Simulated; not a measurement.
# MgZrO3: the cost of one run

Program: an electronic-structure code. Level of theory: DFT PBE, scalar-relativistic, plane waves, PAW. These are calculated values, not measurements.

## Step 1: The starting structure

The structure is hexagonal, space group P6/mmm (No. 191). The conventional cell has a = 3.304 Å, b = 3.304 Å, c = 6.624 Å, α = 90.00°, β = 90.00°, γ = 120.00°. Mg (site symmetry 6/mmm) is surrounded by 6 O at 1.65 Å. Zr (site symmetry 6/mmm) has 6 Zr at 3.30 Å and 2 Mg at 3.31 Å and 12 O at 3.70 Å as nearest neighbours. O (site symmetry mmm) is surrounded by 2 Mg at 1.65 Å and 4 O at 1.65 Å.

Structure file:

```
CELL_PARAMETERS angstrom
3.30352 0.00000 0.00000
-1.65176 2.86093 0.00000
0.00000 0.00000 6.62423
ATOMIC_POSITIONS crystal
Mg 0.00000 0.00000 0.50000
Zr 0.00000 0.00000 0.00000
O 0.50000 0.00000 0.50000
O 0.00000 0.50000 0.50000
O 0.50000 0.50000 0.50000
```

A structure generator made this guess: random cell by space group and Wyckoff sites (P6/mmm, No. 191). The dimensions are guesses.

## Step 2: A first look at the guess

Input file input.yaml:

```yaml
crystal:
  lattice:
    - [3.3035166, 0.0, 0.0]
    - [-1.6517583, 2.8609293, 0.0]
    - [0.0, 0.0, 6.62423485]
  atoms:
    - { symbol: Mg, position: [0.0, 0.0, 0.5] }
    - { symbol: Zr, position: [0.0, 0.0, 0.0] }
    - { symbol: O, position: [0.5, 0.0, 0.5] }
    - { symbol: O, position: [0.0, 0.5, 0.5] }
    - { symbol: O, position: [0.5, 0.5, 0.5] }
basis:
  ecutwfc: 420
kpoints:
  mp_grid: { grid: [6, 6, 4] }
hamiltonian:
  xc: pbe
scf:
  occupations: { method: gaussian, width: 0.1 }
  lower_state_search: "off"
output:
  forces: true
  stress: true
  eigenvalues: true
```

Launch:

```console
dft run input.yaml --threads 1 --pin off --max-ram 2560MiB --backend cpu --events-out ev --progress --plain --runs-dir out
```

What time and memory should one allow on 1 thread of AMD EPYC 9R45 (Zen 5), shared host?

About 1.2 s, with a peak of 0.37 GiB.
